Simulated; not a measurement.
# BiW: a trial structure relaxed, part 2 of 2

The task: take a trial cell of BiW to zero force and stress.

DFT PBE, scalar-relativistic, plane waves, PAW. The steps go on from the part before.

**4. Full relaxation**

The end of the coarse run is made exact in the group found at a tolerance of 0.06 Å and reduced to its primitive cell.

input.yaml reads:

```yaml
crystal:
  lattice:
    - [3.0403887313, 0.0, 0.0]
    - [-1.5201943657, 2.6330538787, 0.0]
    - [0.0, 0.0, 5.8111024786]
  atoms:
    - { symbol: Bi, position: [0.0, 0.0, 0.0] }
    - { symbol: W, position: [0.0, 0.0, 0.5] }
basis:
  ecutwfc: 420
kpoints:
  mp_grid: { grid: [24, 24, 10] }
hamiltonian:
  xc: pbe
scf:
  occupations: { method: gaussian, width: 0.1 }
output:
  forces: true
  stress: true
  eigenvalues: true
  write_density: true
  write_potential: true
  elf: true
  volumetric_format: npy
relax:
  adjacent_minimum: "off"
  f_tol: 0.01
  max_steps: 80
  cell: { stress_tol: 0.05 }
```

Launch:

```console
$ dft run input.yaml --threads 1 --pin off --max-ram 2560MiB --backend cpu --events-out ev --progress --plain --runs-dir out
```

The log of the run:

```text
Warning: RAYON_NUM_THREADS=1 ignored (pool sized by the plan → 1); use --threads N
Engine: dft, aarch64-unknown-linux-gnu
Pseudopotentials: kind: paw
Pseudopotential: Bi, paw, valence charge 15, recommended cutoff 420 eV (normal), Bi.paw
Pseudopotential: W, paw, valence charge 14, recommended cutoff 420 eV (normal), W.paw
Functional definition: PBE
  parameter kappa = 0.804
  parameter beta = 0.06672455060314922
  exchange = pbe_x(kappa = kappa, mu = beta*pi^2/3)
  correlation = pbe_c(beta = beta)
Crystal: 2 atoms, lattice volume = 46.521 Å³
Basis set: ecut = 420 eV, 895 PW (Γ), exchange–correlation on 48×48×80 points (8 copies of the dense FFT grid, shifted against one another)
Bands: 19, of which v1, the nominal top of the filled ones, is band 15 counted from 1 (14 counted from 0)
Symmetry: 24 space group operations
Space group: P6/mmm (ITA 191), of the structure as read, at distance tolerance 3.6e-5 Å
k-points: 366 of 5760
Non-local potential: Bi, projectors of the file, l = 0: 2, l = 1: 2, l = 2: 2, l = 3: 2
Non-local potential: W, projectors of the file, l = 0: 3, l = 1: 2, l = 2: 2, l = 3: 1
PAW form: soft (Blöchl's): semilocal exchange-correlation on the pseudo side does not see the compensation charge
PAW one-centre angular grid: Bi, 590 points (default); XC on 64 Gauss nodes
PAW one-centre angular grid: W, 590 points (default); XC on 64 Gauss nodes
Initial density: superposition of atomic densities (neutral atoms: chi_scale 0, normalization atom), corrected by the library's trained network
Initial wavefunctions: pseudopotential atomic-orbital guess
Functional: x = pbe(κ = 0.804, μ = 0.2195149727645171), c = pbe(β = 0.06672455060314922)
SCF iter   1: F=—  HF=-22778.201140 eV  |F-HF|=—  |Δ(HF+E_count)|=         —  Δρ=2.41e-3  dr2=5.55e-3  ethr=1.77e-3  ⟨swp⟩=5.3  Hψ=32342  notcnv=0
preconditioner: auto → Kerker (q_TF=auto, 2.522 Å⁻¹)  [metal: Δε(μ)=0.001 eV  Ē_g=15.748 eV  σ=0.100 eV  W_gap=0.01  n_scr=10 (ndim 8)  ℏωp=24.9 eV  f_vac=0.000  D(μ)=2.82/eV (n_scr^D=36)]
SCF iter   2: F=—  HF=-22778.201383 eV  |F-HF|=—  |Δ(HF+E_count)|=   2.43e-4  Δρ=1.45e-3  dr2=1.75e-3  ethr=1.91e-5  ⟨swp⟩=1.4  Hψ=10528  notcnv=0
SCF iter   3: F=—  HF=-22778.201325 eV  |F-HF|=—  |Δ(HF+E_count)|=   5.74e-5  Δρ=2.84e-4  dr2=9.24e-5  ethr=6.03e-6  ⟨swp⟩=2.2  Hψ=8446  notcnv=0
SCF iter   4: F=—  HF=-22778.201299 eV  |F-HF|=—  |Δ(HF+E_count)|=   2.65e-5  Δρ=8.23e-5  dr2=3.10e-6  ethr=3.19e-7  ⟨swp⟩=2.0  Hψ=8191  notcnv=0
SCF iter   5: F=—  HF=-22778.201299 eV  |F-HF|=—  |Δ(HF+E_count)|=   5.00e-8  Δρ=1.68e-5  dr2=1.13e-7  ethr=1.07e-8  ⟨swp⟩=2.1  Hψ=9235  notcnv=0
SCF iter   6: F=-22778.201299 eV  HF=-22778.201299 eV  |F-HF|=2.97e-9  |Δ(HF+E_count)|=   2.83e-8  Δρ=4.96e-6  dr2=1.04e-8  ethr=3.45e-10  ⟨swp⟩=10.6  Hψ=48252  notcnv=0
SCF 1 converged in 6 iterations: F = -22778.201299 eV  dr2 = 1.04e-8
relax step   1: F+E_penalty+E_count = -22778.20129893 eV  Δ(F+E_penalty+E_count) = +0.000e0 eV  max|allowed force component| = 4.930e-32 eV/Å  Δτ_max = 0.0000 Å  P = +0.038 GPa  Ω = 46.521 Å³  (6 SCF iters, dr2 threshold 1.00e-7 eV, accepted)
Crystal: 2 atoms, lattice volume = 46.557 Å³
Basis set: ecut = 420 eV, 873 PW (Γ), exchange–correlation on 48×48×80 points (8 copies of the dense FFT grid, shifted against one another)
Initial density: handed on by an earlier stage of this run
Initial wavefunctions: those handed on with the density
iter 1 solved again at ethr=4.52e-5 eV; its pass at ethr=3.10e-3 eV (dr2=1.31e-2 eV) is discarded
SCF iter   1: F=—  HF=-22778.221880 eV  |F-HF|=—  |Δ(HF+E_count)|=         —  Δρ=3.85e-3  dr2=1.35e-2  ethr=4.52e-5  ⟨swp⟩=2.5  Hψ=42292  notcnv=0
preconditioner: auto → Kerker (q_TF=auto, 2.521 Å⁻¹)  [metal: Δε(μ)=0.007 eV  Ē_g=15.818 eV  σ=0.100 eV  W_gap=0.04  n_scr=10 (ndim 8)  ℏωp=24.9 eV  f_vac=0.000  D(μ)=2.20/eV (n_scr^D=22)]
SCF iter   2: F=—  HF=-22778.220058 eV  |F-HF|=—  |Δ(HF+E_count)|=   1.82e-3  Δρ=2.15e-3  dr2=3.05e-3  ethr=4.52e-5  ⟨swp⟩=1.0  Hψ=6955  notcnv=0
SCF iter   3: F=—  HF=-22778.219365 eV  |F-HF|=—  |Δ(HF+E_count)|=   6.93e-4  Δρ=5.67e-4  dr2=2.59e-4  ethr=1.05e-5  ⟨swp⟩=1.2  Hψ=7083  notcnv=0
SCF iter   4: F=—  HF=-22778.219286 eV  |F-HF|=—  |Δ(HF+E_count)|=   7.93e-5  Δρ=1.24e-4  dr2=9.06e-6  ethr=8.93e-7  ⟨swp⟩=2.1  Hψ=9256  notcnv=0
SCF iter   5: F=—  HF=-22778.219295 eV  |F-HF|=—  |Δ(HF+E_count)|=   9.53e-6  Δρ=3.48e-5  dr2=5.68e-7  ethr=3.12e-8  ⟨swp⟩=2.2  Hψ=10209  notcnv=0
SCF iter   6: F=-22778.219295 eV  HF=-22778.219295 eV  |F-HF|=6.55e-10  |Δ(HF+E_count)|=   6.21e-8  Δρ=6.30e-6  dr2=2.07e-8  ethr=6.90e-10  ⟨swp⟩=10.1  Hψ=50921  notcnv=0
SCF 2 converged in 6 iterations: F = -22778.219295 eV  dr2 = 2.07e-8
relax step   2: F+E_penalty+E_count = -22778.21929522 eV  Δ(F+E_penalty+E_count) = -1.800e-2 eV  max|allowed force component| = 1.931e-31 eV/Å  Δτ_max = 0.0000 Å  P = +1.009 GPa  Ω = 46.557 Å³  energy of the carried Pulay correction = +4.950e-6 eV  (6 SCF iters, dr2 threshold 2.00e-7 eV, accepted)
Crystal: 2 atoms, lattice volume = 47.083 Å³
Basis set: ecut = 420 eV, 883 PW (Γ), exchange–correlation on 48×48×80 points (8 copies of the dense FFT grid, shifted against one another)
iter 1 solved again at ethr=1.83e-6 eV; its pass at ethr=3.10e-3 eV (dr2=5.31e-4 eV) is discarded
SCF iter   1: F=—  HF=-22778.222488 eV  |F-HF|=—  |Δ(HF+E_count)|=         —  Δρ=9.66e-4  dr2=5.80e-4  ethr=1.83e-6  ⟨swp⟩=2.1  Hψ=42396  notcnv=0
preconditioner: auto → Kerker (q_TF=auto, 2.517 Å⁻¹)  [metal: Δε(μ)=0.007 eV  Ē_g=15.702 eV  σ=0.100 eV  W_gap=0.04  n_scr=10 (ndim 8)  ℏωp=24.8 eV  f_vac=0.000  D(μ)=2.21/eV (n_scr^D=22)]
SCF iter   2: F=—  HF=-22778.222367 eV  |F-HF|=—  |Δ(HF+E_count)|=   1.21e-4  Δρ=5.58e-4  dr2=2.07e-4  ethr=1.83e-6  ⟨swp⟩=1.0  Hψ=6954  notcnv=0
SCF iter   3: F=—  HF=-22778.222304 eV  |F-HF|=—  |Δ(HF+E_count)|=   6.34e-5  Δρ=1.21e-4  dr2=8.87e-6  ethr=7.14e-7  ⟨swp⟩=2.1  Hψ=8380  notcnv=0
SCF iter   4: F=—  HF=-22778.222292 eV  |F-HF|=—  |Δ(HF+E_count)|=   1.21e-5  Δρ=3.24e-5  dr2=5.68e-7  ethr=3.06e-8  ⟨swp⟩=2.4  Hψ=10350  notcnv=0
SCF iter   5: F=-22778.222292 eV  HF=-22778.222292 eV  |F-HF|=1.93e-9  |Δ(HF+E_count)|=   1.28e-8  Δρ=8.24e-6  dr2=3.19e-8  ethr=6.90e-10  ⟨swp⟩=10.0  Hψ=49285  notcnv=0
SCF 3 converged in 5 iterations: F = -22778.222292 eV  dr2 = 3.19e-8
relax step   3: F+E_penalty+E_count = -22778.22229164 eV  Δ(F+E_penalty+E_count) = -2.996e-3 eV  max|allowed force component| = 1.479e-31 eV/Å  Δτ_max = 0.0000 Å  P = -0.664 GPa  Ω = 47.083 Å³  energy of the carried Pulay correction = -1.438e-4 eV  (5 SCF iters, dr2 threshold 2.00e-7 eV, accepted)
Crystal: 2 atoms, lattice volume = 46.786 Å³
Basis set: ecut = 420 eV, 871 PW (Γ), exchange–correlation on 48×48×80 points (8 copies of the dense FFT grid, shifted against one another)
iter 1 solved again at ethr=4.65e-7 eV; its pass at ethr=3.10e-3 eV (dr2=1.35e-4 eV) is discarded
SCF iter   1: F=—  HF=-22778.222949 eV  |F-HF|=—  |Δ(HF+E_count)|=         —  Δρ=2.38e-4  dr2=1.42e-4  ethr=4.65e-7  ⟨swp⟩=2.7  Hψ=37091  notcnv=0
preconditioner: auto → Kerker (q_TF=auto, 2.519 Å⁻¹)  [metal: Δε(μ)=0.001 eV  Ē_g=15.734 eV  σ=0.100 eV  W_gap=0.00  n_scr=10 (ndim 8)  ℏωp=24.9 eV  f_vac=0.000  D(μ)=2.23/eV (n_scr^D=22)]
SCF iter   2: F=—  HF=-22778.222932 eV  |F-HF|=—  |Δ(HF+E_count)|=   1.74e-5  Δρ=1.38e-4  dr2=3.80e-5  ethr=4.65e-7  ⟨swp⟩=1.0  Hψ=6954  notcnv=0
SCF iter   3: F=—  HF=-22778.222926 eV  |F-HF|=—  |Δ(HF+E_count)|=   6.25e-6  Δρ=3.67e-5  dr2=1.93e-6  ethr=1.31e-7  ⟨swp⟩=1.0  Hψ=6957  notcnv=0
SCF iter   4: F=-22778.222925 eV  HF=-22778.222925 eV  |F-HF|=4.55e-10  |Δ(HF+E_count)|=   2.56e-7  Δρ=6.82e-6  dr2=1.85e-8  ethr=6.90e-10  ⟨swp⟩=8.5  Hψ=48657  notcnv=0
SCF 4 converged in 4 iterations: F = -22778.222925 eV  dr2 = 1.85e-8
relax step   4: F+E_penalty+E_count = -22778.22292533 eV  Δ(F+E_penalty+E_count) = -6.337e-4 eV  max|allowed force component| = 2.189e-29 eV/Å  Δτ_max = 0.0000 Å  P = +0.073 GPa  Ω = 46.786 Å³  energy of the carried Pulay correction = -6.219e-5 eV  (4 SCF iters, dr2 threshold 2.00e-7 eV, accepted)
Crystal: 2 atoms, lattice volume = 46.823 Å³
iter 1 solved again at ethr=3.28e-8 eV; its pass at ethr=3.10e-3 eV (dr2=9.51e-6 eV) is discarded
SCF iter   1: F=—  HF=-22778.222941 eV  |F-HF|=—  |Δ(HF+E_count)|=         —  Δρ=8.25e-5  dr2=1.11e-5  ethr=3.28e-8  ⟨swp⟩=2.7  Hψ=37313  notcnv=0
preconditioner: auto → Kerker (q_TF=auto, 2.519 Å⁻¹)  [metal: Δε(μ)=0.001 eV  Ē_g=15.738 eV  σ=0.100 eV  W_gap=0.01  n_scr=10 (ndim 8)  ℏωp=24.9 eV  f_vac=0.000  D(μ)=2.22/eV (n_scr^D=22)]
SCF iter   2: F=—  HF=-22778.222937 eV  |F-HF|=—  |Δ(HF+E_count)|=   3.53e-6  Δρ=4.04e-5  dr2=2.07e-6  ethr=3.28e-8  ⟨swp⟩=1.0  Hψ=6958  notcnv=0
SCF iter   3: F=—  HF=-22778.222937 eV  |F-HF|=—  |Δ(HF+E_count)|=   4.01e-7  Δρ=1.39e-5  dr2=2.03e-7  ethr=7.14e-9  ⟨swp⟩=1.0  Hψ=6957  notcnv=0
SCF iter   4: F=-22778.222937 eV  HF=-22778.222937 eV  |F-HF|=4.19e-9  |Δ(HF+E_count)|=   5.61e-8  Δρ=3.09e-6  dr2=6.01e-9  ethr=2.53e-10  ⟨swp⟩=9.5  Hψ=44616  notcnv=0
SCF 5 converged in 4 iterations: F = -22778.222937 eV  dr2 = 6.01e-9
relax step   5: F+E_penalty+E_count = -22778.22293690 eV  Δ(F+E_penalty+E_count) = -1.157e-5 eV  max|allowed force component| = 4.628e-29 eV/Å  Δτ_max = 0.0000 Å  P = +0.001 GPa  Ω = 46.823 Å³  energy of the carried Pulay correction = -7.227e-5 eV  (4 SCF iters, dr2 threshold 7.33e-8 eV, accepted)
Initial wavefunctions: pseudopotential atomic-orbital guess (no wavefunctions were taken with the density)
iter 1 solved again at ethr=1.43e-8 eV; its pass at ethr=3.10e-3 eV (dr2=4.14e-6 eV) is discarded
SCF iter   1: F=—  HF=-22778.222925 eV  |F-HF|=—  |Δ(HF+E_count)|=         —  Δρ=1.88e-4  dr2=4.55e-7  ethr=1.43e-8  ⟨swp⟩=4.4  Hψ=53792  notcnv=0
preconditioner: auto → Kerker (q_TF=auto, 2.519 Å⁻¹)  [metal: Δε(μ)=0.001 eV  Ē_g=15.736 eV  σ=0.100 eV  W_gap=0.00  n_scr=10 (ndim 8)  ℏωp=24.9 eV  f_vac=0.000  D(μ)=2.22/eV (n_scr^D=22)]
SCF iter   2: F=—  HF=-22778.222989 eV  |F-HF|=—  |Δ(HF+E_count)|=   6.41e-5  Δρ=9.57e-5  dr2=1.17e-7  ethr=1.57e-9  ⟨swp⟩=1.3  Hψ=7317  notcnv=0
SCF iter   3: F=—  HF=-22778.223008 eV  |F-HF|=—  |Δ(HF+E_count)|=   1.90e-5  Δρ=2.09e-6  dr2=1.17e-9  ethr=4.04e-10  ⟨swp⟩=1.0  Hψ=6967  notcnv=0
SCF iter   4: F=—  HF=-22778.223008 eV  |F-HF|=—  |Δ(HF+E_count)|=   4.06e-9  Δρ=5.77e-7  dr2=7.93e-11  ethr=4.04e-12  ⟨swp⟩=2.8  Hψ=12107  notcnv=0
SCF iter   5: F=-22778.223008 eV  HF=-22778.223008 eV  |F-HF|=7.28e-12  |Δ(HF+E_count)|=  7.64e-11  Δρ=1.06e-7  dr2=7.69e-12  ethr=1.00e-12  ⟨swp⟩=7.4  Hψ=35106  notcnv=0
SCF 6 converged in 5 iterations: F = -22778.223008 eV  dr2 = 7.69e-12
relax step   6: F+E_penalty+E_count = -22778.22300776 eV  Δ(F+E_penalty+E_count) = -7.086e-5 eV  max|allowed force component| = 4.746e-29 eV/Å  Δτ_max = 0.0000 Å  P = +0.001 GPa  Ω = 46.823 Å³  stress off target by 1.15e-3 GPa  SCF on the basis re-selected at this cell (its energy is not comparable with the rows above)  (5 SCF iters)
basis re-selected at this cell: Δ(F+E_penalty+E_count) = -7.086e-5 eV, ΔP = -0.000 GPa vs the last step (what re-selecting the basis moved, of the pressure what is left beyond the Pulay correction that the steps carried, after the strain that the cell walked since its last selection, with what the two solves' SCF thresholds leave and, on support functions, any second-order correction that the steps lacked; it is no measure of the basis error at this ecutwfc). This SCF's stress stands 1.15e-3 GPa from its target on what of the cell is left free (relax.cell.stress_tol is 5.00e-2 GPa) and its largest allowed force component is 4.75e-29 eV/Å (relax.f_tol is 1.00e-2 eV/Å): within both
SCF converged after 5 iterations
Free energy (F): -22778.223008 eV
Harris-Foulkes:  -22778.223008 eV  (|F-HF|=7.28e-12)
Internal energy: -22778.211912 eV  (E = F + TS)
E sigma→0 (E₀):  -22778.217460 eV
Entropy (-TS):   -0.011096 eV (-5.548 meV/atom)
Fermi energy:    15.346671 eV
--- Per-component energies (eV) ---
  E_band       = -206.079446
  E_kinetic    = 748.581204
  E_local      = -2121.178159  (includes V_loc(G=0)·N_el)
  E_nonlocal   = 562.591292
  E_hartree    = 697.474485
  E_xc         = -415.903549
  E_vxc        = -380.171915  (∫ρ·V_xc dr)
  E_paw        = -19225.807189  (= ΣΔE_a)
  E_vpaw       = -410.850272  (= ΣTr[D̂ρ^β])
  E_aug_tail   = -0.000502  (compensation charges beyond the density's cutoff)
  E_ewald      = -3023.969496
  E_smearing   = -0.011096  (= −TS)
  E_closure    = 0.000000  (closes the sum)
  Σ components = -22778.223008   (vs F -22778.223008, Δ=0.00e0)
--- Forces (eV/Å), atoms counted from 1 ---
  atom   1  Bi     0.00000000    -0.00000000     0.00000000
  atom   2  W     -0.00000000     0.00000000     0.00000000
  max |Σ_I F_I| component: 6.44e-29 eV/Å
--- Stress (GPa, compression-positive) ---
        0.001145       0.000000       0.000000
       -0.000000       0.001145      -0.000000
        0.000000      -0.000000      -0.000096
  P = ⅓ Tr σ = 0.0007 GPa (0.007 kbar)
--- Band table (eV; the first three rows and the last of 366) ---
  k-point 0: bands = ["-58.6252", "-22.9769", "-22.4608", "-22.4608", "-7.9971", "-7.9971", "-7.9429", "-7.4887", "-7.4887", "0.6757", "9.8200", "10.5193", "14.9495", "15.4214", "15.4214", "17.5473", "17.5473", "22.9581", "24.1314"]
  k-point 1: bands = ["-58.6252", "-22.9771", "-22.4608", "-22.4608", "-7.9971", "-7.9971", "-7.9419", "-7.4887", "-7.4887", "0.6893", "9.4838", "10.8037", "15.1030", "15.4212", "15.4212", "17.5360", "17.5360", "22.6539", "24.1802"]
  k-point 2: bands = ["-58.6252", "-22.9776", "-22.4608", "-22.4608", "-7.9971", "-7.9971", "-7.9391", "-7.4885", "-7.4885", "0.7256", "8.9722", "11.1725", "15.4207", "15.4207", "15.5514", "17.5066", "17.5066", "21.8818", "24.3109"]
  k-point 365: bands = ["-58.5882", "-22.9033", "-22.8069", "-22.8069", "-7.7669", "-7.7669", "-7.6942", "-7.6942", "-7.4991", "6.5278", "11.4409", "11.4409", "13.0299", "14.3218", "14.3218", "15.2957", "15.2957", "19.8447", "21.1121"]
--- Relaxed structure (5 steps of the walk, 5 accepted, 1 SCFs on fresh bases) ---
  F+E_penalty+E_count = -22778.22300776 eV   max|allowed force component| = 4.746e-29 eV/Å   (the final SCF, on the basis selected at the relaxed cell)
  cell:  # Å, volume = 46.8234 Å³
    - [3.010280316531382, 2.858169501404964e-11, 0.0]
    - [-1.5051401582904431, 2.6069792266141465, 0.0]
    - [0.0, 0.0, 5.966481176666067]
  atoms:
    - { symbol: Bi, position: [-9.972360414461304e-36, 3.809601166361174e-36, 0.0] }
    - { symbol: W, position: [9.972360414461303e-36, -3.809601166361176e-36, 0.49999999999999994] }
```

Wall time 1.7 min (1 thread of Arm Neoverse V1, shared host); peak memory 0.56 GiB.

The steps of the relaxation:

```
step  energy from step 1 (eV/cell)  largest force component (eV/Å)  pressure (GPa)  volume (Å³)
   1                        0.0000                          0.0000            0.04        46.52
   2                       -0.0180                          0.0000            1.01        46.56
   3                       -0.0210                          0.0000           -0.66        47.08
   4                       -0.0216                          0.0000            0.07        46.79
   5                       -0.0216                          0.0000            0.00        46.82
   6                       -0.0217                          0.0000            0.00        46.82
```

Step 1 is the start. Step 6 repeats the geometry before it on a plane-wave basis chosen anew for that cell, so its energy need not be comparable with the rows above.

|  | before | after | change |
| --- | --- | --- | --- |
| a (Å) | 3.040 | 3.010 | -1.0 % |
| b (Å) | 3.040 | 3.010 | -1.0 % |
| c (Å) | 5.811 | 5.966 | +2.7 % |
| volume (Å³/atom) | 23.26 | 23.41 | +0.7 % |
| shortest distance (Å) | 2.906 | 2.983 | +2.7 % |
| space group (0.01 Å) | P6/mmm | P6/mmm | same |

The run keeps the 24 symmetry operations of the start, so it could not have lowered the symmetry.

Density in a lattice plane of the grid's cell (edges 3.01 and 5.97 Å, at 0.000 of the third edge), which holds Bi and W.

Ten even steps from '0' (0.10 e/Å³) to '9' (8.20 e/Å³):
```
874100000147
432000000023
110000000001
000000000000
000000000000
000000000000
110000000001
432000000023
564100000146
455200000255
564100000146
432000000023
110000000001
000000000000
000000000000
000000000000
110000000001
432000000023
874100000147
985200000258
```
Columns run along the first of these edges and rows up along the second, over one cell in 12 and 20 even steps from the bottom left corner. Atoms in the plane (fractional): Bi at (1.00, 0.00), W at (0.00, 0.50).

ELF in the same plane.

Ten even steps from ' ' (0.00) to '@' (0.75):
```
....--++++======++++--..
--==++++====--====++++==
++++++++==--::--==++++++
******++--::..::--++****
****++==--::::::--==++**
==----------------------
**++--::::======::::--++
@@@@##--::==++==::--##@@
==##@@**--==++==--**@@##
  --%%%%====++====%%%%--
==##@@**--==++==--**@@##
@@@@##--::==++==::--##@@
**++--::::======::::--++
==----------------------
****++==--::::::--==++**
******++--::..::--++****
++++++++==--::--==++++++
--==++++====--====++++==
....--++++======++++--..
++..::++++======++++::..
```
Columns run along the first of these edges and rows up along the second, over one cell in 12 and 20 even steps from the bottom left corner. Atoms in the plane (fractional): Bi at (1.00, 0.00), W at (0.00, 0.50).

Both are smooth fields of the valence electrons: close to the nuclei they are not physical.

Maxima of ELF outside the ion cores: 0.54 on the Bi–W line, 1.4 Å from Bi; 0.52 between the atoms, 1.6 Å from W.

**5. Changing settings: ecutwfc 550 eV**

input.yaml reads:

```yaml
crystal:
  lattice:
    - [3.0102803165, 0.0, 0.0]
    - [-1.5051401583, 2.6069792266, 0.0]
    - [0.0, 0.0, 5.9664811767]
  atoms:
    - { symbol: Bi, position: [0.0, 0.0, 0.0] }
    - { symbol: W, position: [0.0, 0.0, 0.5] }
basis:
  ecutwfc: "550 eV"
kpoints:
  mp_grid: { grid: [24, 24, 10] }
hamiltonian:
  xc: pbe
scf:
  occupations: { method: gaussian, width: 0.1 }
output:
  forces: true
  eigenvalues: true
  stress: true
```

Launch:

```console
$ dft run input.yaml --threads 1 --pin off --max-ram 2560MiB --backend cpu --events-out ev --progress --plain --runs-dir out
```

The log of the run, shortened:

```text
Warning: RAYON_NUM_THREADS=1 ignored (pool sized by the plan → 1); use --threads N
[...]
[... 4 set-up lines as earlier in the session ...]
[...]
Crystal: 2 atoms, lattice volume = 46.823 Å³
Basis set: ecut = 550 eV, 1355 PW (Γ), exchange–correlation on 48×48×96 points (8 copies of the dense FFT grid, shifted against one another)
Bands: 19, of which v1, the nominal top of the filled ones, is band 15 counted from 1 (14 counted from 0)
[... 2 set-up lines as earlier in the session ...]
k-points: 366 of 5760
[...]
SCF iter   1: F=—  HF=-22778.226178 eV  |F-HF|=—  |Δ(HF+E_count)|=         —  Δρ=3.85e-3  dr2=6.74e-3  ethr=1.77e-3  ⟨swp⟩=5.3  Hψ=33106  notcnv=0
[...]
SCF iter   6: F=-22778.225510 eV  HF=-22778.225510 eV  |F-HF|=1.99e-9  |Δ(HF+E_count)|=   6.87e-9  Δρ=4.81e-6  dr2=1.27e-8  ethr=3.45e-10  ⟨swp⟩=7.0  Hψ=29635  notcnv=0
[...]
SCF converged after 6 iterations
Free energy (F): -22778.225510 eV
[...]
E sigma→0 (E₀):  -22778.219962 eV
Entropy (-TS):   -0.011096 eV (-5.548 meV/atom)
Fermi energy:    15.346482 eV
[...]
--- Forces (eV/Å), atoms counted from 1 ---
  atom   1  Bi    -0.00000000     0.00000000     0.00000000
  atom   2  W      0.00000000     0.00000000     0.00000000
[...]
--- Stress (GPa, compression-positive) ---
       -0.005490       0.000000       0.000000
        0.000000      -0.005490       0.000000
        0.000000       0.000000      -0.000917
  P = ⅓ Tr σ = -0.0040 GPa (-0.040 kbar)
--- Band table (eV; the first three rows and the last of 366) ---
  k-point 0: bands = ["-58.6267", "-22.9775", "-22.4614", "-22.4614", "-7.9987", "-7.9987", "-7.9445", "-7.4904", "-7.4904", "0.6757", "9.8196", "10.5192", "14.9493", "15.4213", "15.4213", "17.5473", "17.5473", "22.9574", "24.1311"]
[...]
```

Run time: 18 s. Hardware: 1 thread of Arm Neoverse V1, shared host; peak memory 0.62 GiB.

| run | ending | energy change | pressure (GPa) | gap (eV) | force (eV/Å) | cycles | time |
| --- | --- | --- | --- | --- | --- | --- | --- |
| step 4 | converged | 0 | 0.0 | 0.00 | 0.00 | - | 1.7 min |
| variant | converged | -1.3 meV/atom | 0.0 | 0.00 | 0.00 | 6 | 18 s |

Changing the cutoff moves the energy by -1.3 meV/atom. More plane waves (550 against 420 eV) lower the energy, so the reference carries about that much basis error.

**6. Summary of results**

This closing draws on all 2 parts. Changes of volume or cell count from the first structure of part 1.

```
                              quantity                                                                       value
symmetry at the end (tolerance 0.05 Å)                                                space group P6/mmm (No. 191)
                     conventional cell  a = 3.010 Å, b = 3.010 Å, c = 5.966 Å, α = 90.00°, β = 90.00°, γ = 120.00°
                                volume                                                               23.41 Å³/atom
              energy over the elements                                                               +1.58 eV/atom
                       gap on the mesh                                                                none (metal)
```

In words: The space group P6/mmm (No. 191) is kept, and the volume per atom shrinks by 11.0 % from the first guess. With a positive formation energy it can't be a ground state. No finished test with a distortion of lower symmetry is shown, so the end may be a saddle point. Spin-orbit coupling is left out for Bi, W.
